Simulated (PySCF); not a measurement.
# NdH6S6 (-3): ligand-field states

What do calculations give for the ligand-field states of NdH6S6 (-3)?

Programs: PySCF 2.14.0, with routines of our own; each step states its level. All values are computed. Atoms count from 0.

## 1. The starting structure

13 atoms, charge -3, states of the metal's open shell are computed; geometry from: model geometry, bond lengths from ionic radii.

## 2. Ligand-field states: state-averaged CASSCF in water

What the job is given:

```
{"job": {"kind": "lf", "basis": {"metal": "x2c-TZVPall", "ligand": "x2c-SVPall"}, "nevpt": false, "solvent": "water"}, "charge": -3, "metal": "Nd", "open_shell": "f3"}
Nd     0.000000     0.000000     0.000000
S      0.000000     0.000000     2.723000
H      1.320000     0.000000     2.973000
S      0.000000     0.000000    -2.723000
H     -1.320000     0.000000    -2.973000
S      2.723000     0.000000     0.000000
H      2.973000     1.320000     0.000000
S     -2.723000     0.000000     0.000000
H     -2.973000    -1.320000     0.000000
S      0.000000     2.723000     0.000000
H      0.000000     2.973000     1.320000
S     -0.000000    -2.723000     0.000000
H     -0.000000    -2.973000    -1.320000
```

Level: state-averaged CASSCF of the metal f shell, state-interaction spin-orbit coupling.

On the command line:

```sh
$ OMP_NUM_THREADS=1 python lf_run.py task.json out
```

This one command runs all jobs of the session in turn.

Output:

```text
basis functions 242, electrons 165, active (3e, 7o)
stage 1: DIIS on the effective Fock matrix, level shift 0.30
cycle   1  E = -12008.2693206364  dE = -1.201e+04  max|g| = 3.006e+00
cycle   2  E = -12013.2993675341  dE = -5.030e+00  max|g| = 1.995e+00
cycle   3  E = -12014.5860047985  dE = -1.287e+00  max|g| = 1.073e+00
cycle   4  E = -12014.9219646921  dE = -3.360e-01  max|g| = 1.493e-01
cycle   5  E = -12014.9259797892  dE = -4.015e-03  max|g| = 1.671e-01
cycle   6  E = -12014.9172015489  dE =  8.778e-03  max|g| = 2.324e-01
cycle   7  E = -12014.8783781960  dE =  3.882e-02  max|g| = 3.358e-01
cycle   8  E = -12014.7579905237  dE =  1.204e-01  max|g| = 4.908e-01
cycle   9  E = -12014.3584187232  dE =  3.996e-01  max|g| = 1.061e+00
cycle  10  E = -12012.6265146694  dE =  1.732e+00  max|g| = 2.619e+00
cycle  11  E = -12009.1953235485  dE =  3.431e+00  max|g| = 4.068e+00
cycle  12  E = -12004.9424088066  dE =  4.253e+00  max|g| = 5.217e+00
cycle  13  E = -11999.8376956690  dE =  5.105e+00  max|g| = 6.650e+00
cycle  14  E = -11995.4753694192  dE =  4.362e+00  max|g| = 6.393e+00
cycle  15  E = -11992.8302254044  dE =  2.645e+00  max|g| = 7.873e+00
stage 2: quasi-Newton rotations from the point of smallest gradient
cycle  17  E = -12014.9660156428  dE = -4.405e-02  max|g| = 1.123e-01
cycle  18  E = -12014.9723955681  dE = -6.380e-03  max|g| = 2.583e-02
cycle  19  E = -12014.9733159358  dE = -9.204e-04  max|g| = 1.836e-03
cycle  20  E = -12014.9733351915  dE = -1.926e-05  max|g| = 6.542e-04
cycle  21  E = -12014.9733374135  dE = -2.222e-06  max|g| = 1.690e-04
cycle  22  E = -12014.9733375154  dE = -1.019e-07  max|g| = 3.649e-05
cycle  23  E = -12014.9733375267  dE = -1.133e-08  max|g| = 8.353e-06
converged average energy = -12014.9733375267

 mult deg   label        CASSCF/cm-1   NEVPT2/cm-1
   4   1   4Au                 0.0
   4   2   4Eu               224.4
   4   1   4Au               225.8
   4   2   4Eu               422.9
   4   1   4Au               634.9
   4   2   4Eu               636.9
   4   1   4Au               709.1
   4   2   4Eu               733.4
   4   1   4Au               750.5
   2   2   2Eu             14175.6
   2   1   2Au             14178.2
   2   1   2Au             14239.5
   2   2   2Eu             14239.6
   4   2   4Eu             14448.6
   2   2   2Eu             14463.3
   4   1   4Au             14467.6
   2   1   2Au             14486.9
   2   2   2Eu             14492.3
   4   1   4Au             14594.8
   4   2   4Eu             14675.2
   4   1   4Au             14717.7
   4   1   4Au             14725.7
   2   1   2Au             18853.9
   2   2   2Eu             18870.4
   2   2   2Eu             18878.3
   2   1   2Au             18880.9
   2   1   2Au             18929.6
   2   2   2Eu             18944.0
   2   1   2Au             21228.9
   2   2   2Eu             21231.0
   2   1   2Au             21258.2
   2   2   2Eu             21285.3
   2   1   2Au             21425.6
   2   2   2Eu             21532.1
   2   1   2Au             21552.8
   2   2   2Eu             21584.9
   2   2   2Eu             21624.8
   2   1   2Au             21637.1
   4   1   4Au             22310.8
   4   2   4Eu             22320.4
   4   2   4Eu             22577.3
   4   1   4Au             22889.3
   4   2   4Eu             22891.6
   4   1   4Au             23277.3
   2   1   2Au             26019.0
   2   2   2Eu             26048.8
   2   2   2Eu             26096.2
   2   1   2Au             26115.6
   2   2   2Eu             26151.9
   2   1   2Au             34238.8
   2   2   2Eu             34239.7
   2   1   2Au             34290.7
   2   1   2Au             34326.9
   2   2   2Eu             34351.3
   2   2   2Eu             34481.7
   2   1   2Au             34562.2
   2   2   2Eu             34572.6
   2   1   2Au             34658.9
   2   1   2Au             35115.0
   2   2   2Eu             35115.3

spin-orbit levels / cm-1
      0.00  x2  4Au 0.25 4Au 0.24 4Eu 0.19
      1.55  x2  4Eu 0.39 4Au 0.24 4Eu 0.15
    174.45  x2  4Eu 0.43 4Eu 0.19 4Eu 0.18
    352.30  x2  4Eu 0.41 4Eu 0.23 4Au 0.17
    352.60  x2  4Au 0.27 4Eu 0.18 4Eu 0.16
   1991.21  x2  4Eu 0.31 4Eu 0.30 4Au 0.17
   2009.90  x2  4Eu 0.26 4Eu 0.18 4Au 0.15
   2012.35  x2  4Eu 0.24 4Eu 0.22 4Eu 0.18
   2168.41  x2  4Eu 0.20 4Eu 0.20 4Au 0.18
   2171.53  x2  4Eu 0.22 4Au 0.21 4Au 0.14
   2192.66  x2  4Eu 0.32 4Eu 0.27 4Eu 0.14
   4017.82  x2  4Eu 0.39 4Eu 0.31 4Au 0.17
   4047.35  x2  4Eu 0.24 4Eu 0.23 4Au 0.20
   4047.69  x2  4Eu 0.22 4Au 0.20 4Au 0.14
   4221.04  x2  4Eu 0.24 4Au 0.23 4Eu 0.13
   4229.24  x2  4Au 0.27 4Eu 0.17 4Au 0.15
   4235.98  x2  4Au 0.25 4Eu 0.25 4Eu 0.20
   4260.85  x2  4Eu 0.47 4Eu 0.17 4Au 0.12
   6063.34  x2  4Au 0.26 4Au 0.24 4Eu 0.21
   6068.65  x2  4Eu 0.41 4Au 0.24 4Eu 0.19
   6206.70  x2  4Eu 0.51 4Eu 0.25 4Au 0.11
   6396.61  x2  4Eu 0.36 4Eu 0.29 4Eu 0.12
   6401.90  x2  4Au 0.25 4Au 0.18 4Eu 0.17
   6484.40  x2  4Eu 0.34 4Au 0.28 4Eu 0.22
   6491.58  x2  4Au 0.24 4Eu 0.19 4Au 0.18
   6522.58  x2  4Eu 0.47 4Au 0.29 4Eu 0.11
  15259.34  x2  2Eu 0.51 2Au 0.27 2Au 0.07
  15396.84  x2  2Au 0.26 2Eu 0.13 2Eu 0.11
  15401.38  x2  2Eu 0.40 2Eu 0.12 2Eu 0.11
  15491.30  x2  4Eu 0.26 4Eu 0.25 4Au 0.11
```

Run time: 44 s. Hardware: 1 thread of Intel Xeon 6975P-C, shared host; peak memory 0.78 GiB.

Warnings kept with the result: spin Hamiltonian not valid, low-lying orbital states.

From this job:

```csv
quantity,value
spin-orbit constant ζ,913 cm⁻¹
```

Powder susceptibility:

```csv
T (K),χT (cm³ K/mol),μ(eff)
2,0.699,2.37
5,0.736,2.42
10,0.763,2.47
20,0.814,2.55
30,0.864,2.63
50,0.962,2.77
75,1.076,2.93
100,1.174,3.06
150,1.322,3.25
200,1.421,3.37
250,1.489,3.45
300,1.537,3.51
```

## 3. Results

```
                                                         quantity       value
   spin-orbit constant ζ (step 2, state-averaged CASSCF in water)    913 cm⁻¹
ground multiplicity, μ(eff) at 300 K (step 2, 6 donors at 2.72 Å)  4, 3.51 μB
```

**Reading.** In step 2, χT goes from 0.70 at 2 K to 1.54 cm³ K/mol at 300 K, as higher levels fill or mix in.
